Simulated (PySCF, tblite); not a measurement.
**C₂H₁₀GeN radical, a radical with neighbours: infrared bands, interaction energy and EPR parameters**

Wanted: the infrared bands, interaction energy and EPR parameters for `C[CH2][GeH2]` with `N`.

Computed with tblite 0.8.0 and PySCF 2.14.0; each step states its level. No surroundings beyond the atoms listed, unless a continuum is named. Atoms count from 0, parts from 1.

## 1. Starting point

14 atoms, charge 0, multiplicity 2; geometry: rigid parts in contact. Parts: 1 = atoms 0–9, `C[CH2][GeH2]`, charge 0; 2 = atoms 10–13, `N`, charge 0.

## 2. Docking the parts with GFN2-xTB

Job settings and geometry (Å):

```
{"job": {"kind": "dock", "xc": "GFN2-xTB", "basis": "xTB"}, "charge": 0, "multiplicity": 2, "parts": [{"atoms": "0-9", "charge": 0, "multiplicity": 2}, {"atoms": "10-13", "charge": 0, "multiplicity": 1}]}
C      0.929751     0.559748     0.097658
C      0.288523    -0.751228    -0.308605
Ge    -1.715718    -0.593556    -0.018966
H      2.010419     0.518862    -0.046927
H      0.536863     1.382418    -0.497887
H      0.733373     0.775947     1.146720
H      0.482973    -0.973881    -1.357098
H      0.675150    -1.577082     0.287506
H     -2.098646     0.734207    -0.755175
H     -1.842688    -0.075435     1.452775
N     -3.136532    -3.328183     0.274996
H     -3.916488    -3.961424     0.147992
H     -2.326444    -3.744695    -0.167477
H     -2.947240    -3.268865     1.268050
```

Level: GFN2-xTB search for minima from random contacts, gas phase.

On the command line:

```console
$ OMP_NUM_THREADS=1 python cluster_run.py task.json out
```

The driver reads the jobs from task.json and runs them one after another.

The program printed:

```text
step      E/eV     max force
  0    -384.98878    0.385
  1    -384.99136    0.317
  2    -384.99733    0.118
  3    -384.99798    0.112
  4    -384.99905    0.086
  5    -385.00048    0.117
  6    -385.00330    0.199
  7    -385.00693    0.238
  8    -385.01097    0.217
  9    -385.01561    0.219
 10    -385.02136    0.257
 11    -385.02709    0.277
 12    -385.03322    0.254
 13    -385.03924    0.206
 14    -385.04374    0.516
 15    -385.05142    0.412
 16    -385.05824    0.334
 17    -385.06609    0.302
 18    -385.06820    0.124
 19    -385.07207    0.115
 20    -385.07374    0.108
 21    -385.07580    0.126
 22    -385.07721    0.114
 23    -385.07851    0.108
 24    -385.07949    0.115
 25    -385.08039    0.103
 26    -385.08119    0.082
 27    -385.08174    0.035
 28    -385.08192    0.034
 29    -385.08221    0.036
 30    -385.08247    0.041
 31    -385.08293    0.056
 32    -385.08357    0.063
 33    -385.08445    0.069
 34    -385.08543    0.075
 35    -385.08653    0.100
 36    -385.08772    0.116
 37    -385.08912    0.110
 38    -385.09093    0.101
 39    -385.09304    0.116
 40    -385.09496    0.085
 41    -385.09601    0.096
 42    -385.09666    0.094
 43    -385.09762    0.075
 44    -385.09859    0.072
 45    -385.09961    0.096
 46    -385.10053    0.108
 47    -385.10156    0.104
 48    -385.10284    0.086
 49    -385.10426    0.096
 50    -385.10590    0.094
 51    -385.10707    0.096
 52    -385.10868    0.090
 53    -385.11005    0.102
 54    -385.11113    0.080
 55    -385.11180    0.112
 56    -385.11231    0.065
 57    -385.11281    0.070
 58    -385.11346    0.081
 59    -385.11415    0.075
 60    -385.11491    0.069
 61    -385.11561    0.062
 62    -385.11604    0.039
 63    -385.11624    0.041
 64    -385.11647    0.041
 65    -385.11686    0.068
 66    -385.11760    0.095
 67    -385.11848    0.085
 68    -385.11937    0.081
 69    -385.12007    0.062
 70    -385.12057    0.056
 71    -385.12090    0.052
 72    -385.12111    0.034
 73    -385.12126    0.033
 74    -385.12143    0.036
 75    -385.12169    0.053
 76    -385.12201    0.052
 77    -385.12232    0.041
 78    -385.12254    0.041
 79    -385.12271    0.036
 80    -385.12289    0.038
 81    -385.12309    0.031
 82    -385.12331    0.033
 83    -385.12353    0.033
 84    -385.12374    0.027
 85    -385.12391    0.026
 86    -385.12403    0.022
 87    -385.12410    0.023
 88    -385.12416    0.022
 89    -385.12422    0.020
 90    -385.12428    0.017
 91    -385.12434    0.016
 92    -385.12441    0.022
 93    -385.12450    0.027
 94    -385.12464    0.026
 95    -385.12477    0.019
 96    -385.12485    0.019
 97    -385.12490    0.017
 98    -385.12492    0.012

distinct minima (kcal/mol above the lowest): 0.00 4.80
binding energy -7.168 kcal/mol
```

Hardware: 1 thread of Intel Xeon 6975P-C, shared host.

Relaxation path:

```csv
step,energy from step 0 (eV),largest force (eV/Å)
0,0.0000,0.3847
4,-0.0103,0.0857
8,-0.0222,0.2164
12,-0.0444,0.2537
16,-0.0695,0.3338
20,-0.0850,0.1082
24,-0.0907,0.1147
28,-0.0931,0.0331
32,-0.0948,0.0629
36,-0.0989,0.1160
40,-0.1062,0.0849
44,-0.1098,0.0725
48,-0.1141,0.0863
52,-0.1199,0.0898
56,-0.1235,0.0644
60,-0.1261,0.0691
64,-0.1277,0.0419
68,-0.1306,0.0810
72,-0.1323,0.0331
76,-0.1332,0.0528
80,-0.1341,0.0382
84,-0.1350,0.0274
88,-0.1354,0.0230
92,-0.1356,0.0220
96,-0.1361,0.0185
98,-0.1361,0.0124
```

Close pairs (by a distance rule), those that changed most:

| bond | before (Å) | after (Å) | change (Å) |
| --- | --- | --- | --- |
| Ge2–H8 | 1.566 | 1.600 | +0.034 |
| Ge2–H9 | 1.565 | 1.572 | +0.007 |
| C1–H7 | 1.089 | 1.088 | -0.001 |
| N10–H13 | 1.013 | 1.012 | -0.001 |
| C0–C1 | 1.515 | 1.514 | -0.001 |
| C0–H4 | 1.089 | 1.088 | -0.001 |
| N10–H12 | 1.013 | 1.012 | -0.001 |
| C0–H3 | 1.091 | 1.092 | +0.001 |

Contacts between the parts in the structure taken on (a selection, picked against the atoms' radii; other short pairs can be missing):

```csv
atoms,distance (Å),kind (by distance and angle),angle (°)
Ge2···N10,2.75,tetrel bond,170
```

Minima and a leading contact of each: 0.00 kcal/mol, Ge2···N10 2.75 Å (tetrel bond); 4.80 kcal/mol, H5···N10 2.44 Å (weak hydrogen bond).

## 3. Harmonic vibrations: GFN2-xTB

Job settings and geometry (Å):

```
{"job": {"kind": "ir", "xc": "GFN2-xTB", "basis": "xTB"}, "charge": 0, "multiplicity": 2, "parts": [{"atoms": "0-9", "charge": 0, "multiplicity": 2}, {"atoms": "10-13", "charge": 0, "multiplicity": 1}]}
C      0.769938     0.298413     0.162247
C     -0.033652    -0.862796    -0.384381
Ge    -2.012981    -0.417674    -0.280800
H      1.837044     0.068485     0.164662
H      0.615614     1.190369    -0.441983
H      0.465927     0.525702     1.182676
H      0.252873    -1.073731    -1.413875
H      0.144415    -1.763502     0.199949
H     -2.030235     1.125139    -0.704778
H     -2.236193    -0.186452     1.258093
N     -2.477847    -3.055838     0.349283
H     -3.433277    -3.336924     0.168783
H     -1.862201    -3.731160    -0.085814
H     -2.326130    -3.083198     1.349499
```

Method: GFN2-xTB harmonic vibrations, gas phase.

The program printed:

```text
mode    cm-1     km/mol
  1     -13.3      0.45
  2      40.0      0.88
  3      76.6      2.48
  4     164.5     16.75
  5     179.1      8.96
  6     193.1     27.46
  7     216.6     49.49
  8     224.5      8.02
  9     266.4     31.32
 10     482.3     36.54
 11     504.5     15.17
 12     635.1    111.31
 13     724.8     77.28
 14     846.7    307.81
 15     942.3     18.71
 16     988.7     23.77
 17    1069.3      3.14
 18    1147.0    203.94
 19    1211.3     36.32
 20    1230.0      4.09
 21    1383.3    557.56
 22    1405.3      4.88
 23    1468.9      5.51
 24    1493.9     12.35
 25    1498.6      4.03
 26    1552.5     39.56
 27    1556.4     20.12
 28    1582.9    920.39
 29    2966.9     51.66
 30    2976.0     53.40
 31    2990.3     55.09
 32    3012.0     52.48
 33    3019.5     23.78
 34    3425.5      8.52
 35    3475.6      0.09
 36    3477.4      0.58
```

Hardware: 1 thread of Intel Xeon 6975P-C, shared host.

The strongest bands and the atoms that carry them:

```
cm⁻¹  km/mol                                   atoms
 635   111.3                        H8 60 %, H9 28 %
 725    77.3      H7 26 %, H6 25 %, C1 17 %, H9 10 %
 847   307.8                        H9 52 %, H8 45 %
1147   203.9  H13 28 %, H11 28 %, H12 27 %, N10 17 %
1383   557.6                        H8 77 %, H9 17 %
1583   920.4                        H9 80 %, H8 17 %
```

Strongest bands of the parts alone (cm⁻¹, km/mol): part 1: 832 (305), 1533 (474), 1674 (889); part 2: 1160 (211), 1593 (28), 1594 (28). Tight-binding stretches of bonds to Ge, As and heavier atoms can be hundreds of cm⁻¹ off.

On forming the cluster at 298.15 K and 1 atm (harmonic, kcal/mol): zero-point energy +0.90, all enthalpy terms beyond the electronic energy +0.48, −TΔS +9.11. 1 imaginary mode is left out of these sums, so they are rough.

## 4. Counterpoise and decomposition: PBE0-D3(BJ)/def2-TZVP

The job, as its differences from that of step 3:

```diff
@@ -1,2 +1,2 @@
-{"job": {"kind": "ir", "xc": "GFN2-xTB", "basis": "xTB"}, "charge": 0, "multiplicity": 2, "parts": [{"atoms": "0-9", "charge": 0, "multiplicity": 2}, {"atoms": "10-13", "charge": 0, "multiplicity": 1}]}
+{"job": {"kind": "inter", "xc": "PBE0", "basis": "def2-TZVP", "disp": "d3bj", "pairs": false}, "charge": 0, "multiplicity": 2, "parts": [{"atoms": "0-9", "charge": 0, "multiplicity": 2}, {"atoms": "10-13", "charge": 0, "multiplicity": 1}]}
 C      0.769938     0.298413     0.162247
```

With the program's defaults for keys left out, this is: PBE0-D3(BJ)/def2-TZVP interaction energy, counterpoise and uncorrected, gas phase.

The program printed:

```text
part 1, own basis, geometry of the cluster
coarse grid: 35080 points
cycle   1  E = -2156.9786093406  dE = -6.342e-01  |g| = 4.819e-01  |ddm| = 1.585e+00
cycle   2  E = -2156.9345725247  dE =  4.404e-02  |g| = 6.019e-01  |ddm| = 6.151e-01
cycle   3  E = -2157.0346557677  dE = -1.001e-01  |g| = 4.509e-02  |ddm| = 3.650e-01
cycle   4  E = -2157.0356336938  dE = -9.779e-04  |g| = 2.047e-02  |ddm| = 5.249e-02
cycle   5  E = -2157.0358388612  dE = -2.052e-04  |g| = 3.185e-03  |ddm| = 1.973e-02
cycle   6  E = -2157.0358451788  dE = -6.318e-06  |g| = 8.487e-04  |ddm| = 4.272e-03
final grid: 73064 points
cycle   7  E = -2157.0358382568  dE = -3.120e-07  |g| = 8.405e-04  |ddm| = 3.039e-03
cycle   8  E = -2157.0358382069  dE =  4.991e-08  |g| = 1.029e-03  |ddm| = 1.328e-03
cycle   9  E = -2157.0358386377  dE = -4.308e-07  |g| = 9.353e-05  |ddm| = 6.660e-04
cycle  10  E = -2157.0358386429  dE = -5.265e-09  |g| = 3.515e-05  |ddm| = 1.096e-04
cycle  11  E = -2157.0358386446  dE = -1.682e-09  |g| = 2.628e-05  |ddm| = 9.842e-05
cycle  12  E = -2157.0358386451  dE = -4.829e-10  |g| = 3.108e-06  |ddm| = 3.235e-05
converged SCF energy = -2157.0358386451

part 2, own basis, geometry of the cluster
coarse grid: 2928 points
cycle   1  E = -56.4868772544  dE = -8.931e-02  |g| = 3.775e-01  |ddm| = 1.091e+00
cycle   2  E = -56.4658147592  dE =  2.106e-02  |g| = 5.014e-01  |ddm| = 4.814e-01
cycle   3  E = -56.5181054207  dE = -5.229e-02  |g| = 1.634e-02  |ddm| = 2.664e-01
cycle   4  E = -56.5181566548  dE = -5.123e-05  |g| = 3.178e-03  |ddm| = 1.183e-02
cycle   5  E = -56.5181585747  dE = -1.920e-06  |g| = 2.745e-04  |ddm| = 2.164e-03
final grid: 27112 points
cycle   6  E = -56.5130336301  dE = -1.056e-05  |g| = 5.697e-03  |ddm| = 1.034e-02
cycle   7  E = -56.5130288348  dE =  4.795e-06  |g| = 7.547e-03  |ddm| = 6.608e-03
cycle   8  E = -56.5130400371  dE = -1.120e-05  |g| = 1.123e-04  |ddm| = 3.687e-03
cycle   9  E = -56.5130400398  dE = -2.738e-09  |g| = 2.704e-05  |ddm| = 7.661e-05
cycle  10  E = -56.5130400401  dE = -2.034e-10  |g| = 3.199e-06  |ddm| = 3.776e-05
converged SCF energy = -56.5130400401

part 1, own basis, relaxed alone
coarse grid: 35080 points
cycle   1  E = -2156.9821693239  dE = -6.254e-01  |g| = 4.797e-01  |ddm| = 1.596e+00
cycle   2  E = -2156.9407326788  dE =  4.144e-02  |g| = 5.954e-01  |ddm| = 6.132e-01
cycle   3  E = -2157.0369094066  dE = -9.618e-02  |g| = 4.406e-02  |ddm| = 3.572e-01
cycle   4  E = -2157.0378415680  dE = -9.322e-04  |g| = 2.016e-02  |ddm| = 5.225e-02
cycle   5  E = -2157.0380415441  dE = -2.000e-04  |g| = 3.146e-03  |ddm| = 1.995e-02
cycle   6  E = -2157.0380476894  dE = -6.145e-06  |g| = 8.202e-04  |ddm| = 4.239e-03
final grid: 73064 points
cycle   7  E = -2157.0380736247  dE = -3.062e-07  |g| = 7.763e-04  |ddm| = 2.351e-03
cycle   8  E = -2157.0380735901  dE =  3.465e-08  |g| = 9.481e-04  |ddm| = 1.226e-03
cycle   9  E = -2157.0380739512  dE = -3.612e-07  |g| = 8.857e-05  |ddm| = 6.144e-04
cycle  10  E = -2157.0380739562  dE = -5.009e-09  |g| = 3.584e-05  |ddm| = 1.085e-04
cycle  11  E = -2157.0380739580  dE = -1.727e-09  |g| = 2.551e-05  |ddm| = 9.885e-05
cycle  12  E = -2157.0380739584  dE = -4.434e-10  |g| = 2.912e-06  |ddm| = 3.080e-05
converged SCF energy = -2157.0380739584

part 2, own basis, relaxed alone
coarse grid: 2928 points
cycle   1  E = -56.4868845168  dE = -8.983e-02  |g| = 3.768e-01  |ddm| = 1.091e+00
cycle   2  E = -56.4658149594  dE =  2.107e-02  |g| = 5.009e-01  |ddm| = 4.816e-01
cycle   3  E = -56.5180467123  dE = -5.223e-02  |g| = 1.652e-02  |ddm| = 2.669e-01
cycle   4  E = -56.5180991175  dE = -5.241e-05  |g| = 3.171e-03  |ddm| = 1.182e-02
cycle   5  E = -56.5181010291  dE = -1.912e-06  |g| = 2.725e-04  |ddm| = 2.154e-03
final grid: 27112 points
cycle   6  E = -56.5130819666  dE = -1.054e-05  |g| = 5.675e-03  |ddm| = 9.522e-03
cycle   7  E = -56.5130771924  dE =  4.774e-06  |g| = 7.524e-03  |ddm| = 6.578e-03
cycle   8  E = -56.5130883311  dE = -1.114e-05  |g| = 1.163e-04  |ddm| = 3.681e-03
cycle   9  E = -56.5130883340  dE = -2.942e-09  |g| = 2.741e-05  |ddm| = 7.956e-05
cycle  10  E = -56.5130883343  dE = -2.125e-10  |g| = 3.265e-06  |ddm| = 3.793e-05
converged SCF energy = -56.5130883343

cluster
final grid: 100168 points
cycle   1  E = -2213.5515517892  dE = -1.064e-02  |g| = 6.211e-02  |ddm| = 3.908e-01
cycle   2  E = -2213.5506221021  dE =  9.297e-04  |g| = 8.451e-02  |ddm| = 1.105e-01
cycle   3  E = -2213.5535397136  dE = -2.918e-03  |g| = 5.087e-03  |ddm| = 5.930e-02
cycle   4  E = -2213.5535693697  dE = -2.966e-05  |g| = 3.046e-03  |ddm| = 1.330e-02
cycle   5  E = -2213.5535782638  dE = -8.894e-06  |g| = 1.680e-03  |ddm| = 5.869e-03
cycle   6  E = -2213.5535800720  dE = -1.808e-06  |g| = 4.093e-04  |ddm| = 2.426e-03
cycle   7  E = -2213.5535803145  dE = -2.425e-07  |g| = 2.260e-04  |ddm| = 1.200e-03
cycle   8  E = -2213.5535803491  dE = -3.463e-08  |g| = 1.046e-04  |ddm| = 3.499e-04
cycle   9  E = -2213.5535803559  dE = -6.784e-09  |g| = 2.762e-05  |ddm| = 1.443e-04
cycle  10  E = -2213.5535803568  dE = -9.268e-10  |g| = 6.136e-06  |ddm| = 6.908e-05
converged SCF energy = -2213.5535803568

part 1 in the basis of the cluster
final grid: 100168 points
cycle   1  E = -2157.0360075540  dE = -1.714e-04  |g| = 7.395e-04  |ddm| = 8.516e-02
cycle   2  E = -2157.0360083139  dE = -7.599e-07  |g| = 3.813e-04  |ddm| = 6.262e-03
cycle   3  E = -2157.0360083362  dE = -2.227e-08  |g| = 2.212e-04  |ddm| = 5.500e-04
cycle   4  E = -2157.0360083444  dE = -8.272e-09  |g| = 1.739e-05  |ddm| = 2.701e-04
cycle   5  E = -2157.0360083446  dE = -1.896e-10  |g| = 1.049e-05  |ddm| = 3.380e-05
converged SCF energy = -2157.0360083446

part 2 in the basis of the cluster
final grid: 100168 points
cycle   1  E = -56.5140654356  dE = -1.026e-03  |g| = 6.250e-03  |ddm| = 2.910e-01
cycle   2  E = -56.5140725343  dE = -7.099e-06  |g| = 6.283e-03  |ddm| = 1.686e-02
cycle   3  E = -56.5140803040  dE = -7.770e-06  |g| = 1.140e-03  |ddm| = 4.881e-03
cycle   4  E = -56.5140805953  dE = -2.913e-07  |g| = 1.577e-04  |ddm| = 1.101e-03
cycle   5  E = -56.5140806006  dE = -5.281e-09  |g| = 8.343e-06  |ddm| = 1.169e-04
cycle   6  E = -56.5140806006  dE = -3.848e-11  |g| = 1.086e-06  |ddm| = 3.119e-05
converged SCF energy = -56.5140806006

Interaction energy (kcal/mol)
  counterpoise       -3.571
  uncorrected        -4.333
  dispersion part    -1.380
  deformation         1.431
  binding            -2.140

Decomposition of the uncorrected value (kcal/mol)
  electrostatic     -15.917
  Pauli              20.913
  orbital            -7.948
  dispersion         -1.380

Charge of each part in the cluster: -0.080 0.080
```

It took 40 s on 1 thread of Intel Xeon 6975P-C, shared host; peak memory 0.58 GiB.

Contacts at this geometry (a selection, picked against the atoms' radii; other short pairs can be missing):

```
    atoms  distance (Å)  kind (by distance and angle)  angle (°)
Ge2···N10          2.75                   tetrel bond        170
```

The decomposition goes in steps from the parts' own densities: electrostatics between them unchanged, then the rise on making their orbitals orthogonal (called Pauli here; it holds the exchange-correlation between the parts too, so it can be small or negative at long range), then orbital relaxation, then the dispersion term. Charges of the parts share the cluster's density out in proportion to the parts' own densities.

The SCF energies in the log hold no dispersion term; the tabulated energies do.

The parts:

| part | SMILES | deformation (kcal/mol) | HOMO alone (eV) | charge in the cluster (e) |
| --- | --- | --- | --- | --- |
| 1 | C[CH2][GeH2] | 1.40 | -6.35 | -0.080 |
| 2 | N | 0.03 | -7.53 | 0.080 |

## 5. EPR parameters: B3LYP/def2-TZVP-core+pcH-1

The job, as its differences from that of step 4:

```diff
@@ -1,2 +1,2 @@
-{"job": {"kind": "inter", "xc": "PBE0", "basis": "def2-TZVP", "disp": "d3bj", "pairs": false}, "charge": 0, "multiplicity": 2, "parts": [{"atoms": "0-9", "charge": 0, "multiplicity": 2}, {"atoms": "10-13", "charge": 0, "multiplicity": 1}]}
+{"job": {"kind": "epr", "basis": "pcH-1"}, "charge": 0, "multiplicity": 2, "parts": [{"atoms": "0-9", "charge": 0, "multiplicity": 2}, {"atoms": "10-13", "charge": 0, "multiplicity": 1}]}
 C      0.769938     0.298413     0.162247
```

With the program's defaults for keys left out, this is: UKS B3LYP, def2-TZVP-core on Ge, pcH-1 on C H N, non-relativistic, mean-field spin-orbit, GIAO.

The program printed:

```text
UKS, coarse grid
  cycle   1  E = -2213.90345318  |g| = 1.35e+00
  cycle   2  E = -2213.80694710  |g| = 9.54e-01
  cycle   3  E = -2213.96875674  |g| = 4.04e-01
  cycle   4  E = -2214.01836163  |g| = 5.91e-02
  cycle   5  E = -2214.01981277  |g| = 1.65e-02
  cycle   6  E = -2214.01991652  |g| = 2.75e-03
  cycle   7  E = -2214.01991863  |g| = 9.26e-04
UKS, final grid
  cycle   1  E = -2214.01990992  |g| = 1.30e-03
  cycle   2  E = -2214.01990888  |g| = 2.02e-03
  cycle   3  E = -2214.01991064  |g| = 4.79e-05
  cycle   4  E = -2214.01991064  |g| = 2.43e-05
E = -2214.01991064 Eh   <S^2> = 0.7517 (exact 0.7500)
g shifts (ppm)      1          2          3
  rmc          -166       -166       -166
  gc             13         14         17
  oz_so        -581       8121      11132
  total        -734       7970      10983
hyperfine (MHz)  atom isotope    a_iso     a_fc   dipolar eigenvalues
    0   13C      26.47      26.53     -1.70     -1.56      3.25
    1   13C      20.79      20.65     -5.92     -5.65     11.56
    2  73Ge    -308.71    -311.64    -58.53     27.96     30.57
    3    1H      34.85      34.87     -1.50     -0.85      2.35
    4    1H       4.94       4.95     -2.83     -0.53      3.36
    5    1H       3.36       3.38     -2.59     -0.84      3.43
    6    1H      -1.85      -1.85     -4.17     -1.87      6.04
    7    1H      -3.43      -3.46     -4.07     -0.62      4.69
    8    1H     191.82     191.68     -5.74      0.64      5.10
    9    1H      40.39      40.25     -6.38      0.02      6.36
   10   14N      39.97      39.99     -3.38     -3.26      6.64
   11    1H      -4.90      -4.89     -6.09     -2.26      8.36
   12    1H      -0.92      -0.92     -5.41     -1.96      7.37
   13    1H      -0.19      -0.21     -5.40     -1.46      6.86

== part 1 alone, relaxed ==
UKS, coarse grid
  cycle   1  E = -2157.35942057  |g| = 1.33e+00
  cycle   2  E = -2157.27259561  |g| = 9.15e-01
  cycle   3  E = -2157.40120819  |g| = 4.07e-01
  cycle   4  E = -2157.44893846  |g| = 6.75e-02
  cycle   5  E = -2157.45106149  |g| = 1.84e-02
  cycle   6  E = -2157.45120853  |g| = 1.62e-03
  cycle   7  E = -2157.45121004  |g| = 6.29e-04
UKS, final grid
  cycle   1  E = -2157.45123903  |g| = 6.74e-04
  cycle   2  E = -2157.45123894  |g| = 8.21e-04
  cycle   3  E = -2157.45123926  |g| = 6.21e-05
  cycle   4  E = -2157.45123926  |g| = 1.64e-05
E = -2157.45123926 Eh   <S^2> = 0.7513 (exact 0.7500)
g shifts (ppm)      1          2          3
  rmc          -149       -149       -149
  gc             -5         -4         -0
  oz_so        -458      14965      15720
  total        -611      14812      15571
hyperfine (MHz)  atom isotope    a_iso     a_fc   dipolar eigenvalues
    0   13C      31.04      31.10     -2.68     -2.60      5.28
    1   13C      38.75      38.54     -9.50     -9.38     18.88
    2  73Ge    -225.81    -228.64    -64.67     31.93     32.75
    3    1H      50.12      50.14     -2.12     -0.92      3.03
    4    1H       4.91       4.93     -3.33     -0.90      4.23
    5    1H       4.71       4.73     -3.31     -0.91      4.23
    6    1H      -6.38      -6.41     -5.62     -1.67      7.30
    7    1H      -6.38      -6.41     -5.62     -1.67      7.29
    8    1H      88.40      88.23     -6.93      0.41      6.52
    9    1H      88.15      87.98     -6.93      0.41      6.52
```

It took 96 s on 1 thread of Intel Xeon 6975P-C, shared host; peak memory 0.77 GiB.

Principal g values 2.00159, 2.01029, 2.01330; g(iso) = 2.00839, against 2.00232 for a free electron.

Hyperfine couplings, nucleus by nucleus at this fixed geometry (no averaging over rotations):

```csv
nuclei,isotope,a(iso) (MHz),"a(iso) (G, at g = 2.0023)",largest dipolar term (MHz)
Ge2,73Ge,-308.7,-110.2,-58.5
H8,1H,191.8,68.4,-5.7
H9,1H,40.4,14.4,-6.4
N10,14N,40.0,14.3,6.6
H3,1H,34.9,12.4,2.4
C0,13C,26.5,9.4,3.3
C1,13C,20.8,7.4,11.6
H4,1H,4.9,1.8,3.4
H11,1H,-4.9,-1.7,8.4
H7,1H,-3.4,-1.2,4.7
H5,1H,3.4,1.2,3.4
H6,1H,-1.8,-0.7,6.0
H12,1H,-0.9,-0.3,7.4
H13,1H,-0.2,-0.1,6.9
```

Mulliken spin populations:

C0 0.00; C1 0.04; Ge2 0.76; H3 0.02; H4 0.00; H5 0.00; H6 0.00; H7 0.00; H8 0.11; H9 0.02; N10 0.05; H11 0.00; H12 0.00; H13 0.00

In first order the couplings over 0.8 MHz of 1H, 14N give 1292 distinct lines over 130.7 G.

What binding changes (parts relaxed alone, same level, their own basis):

| part | g(iso) alone | in the cluster |
| --- | --- | --- |
| 1 | 2.01224 | 2.00839 |

(Continued in part 2 of 3.)
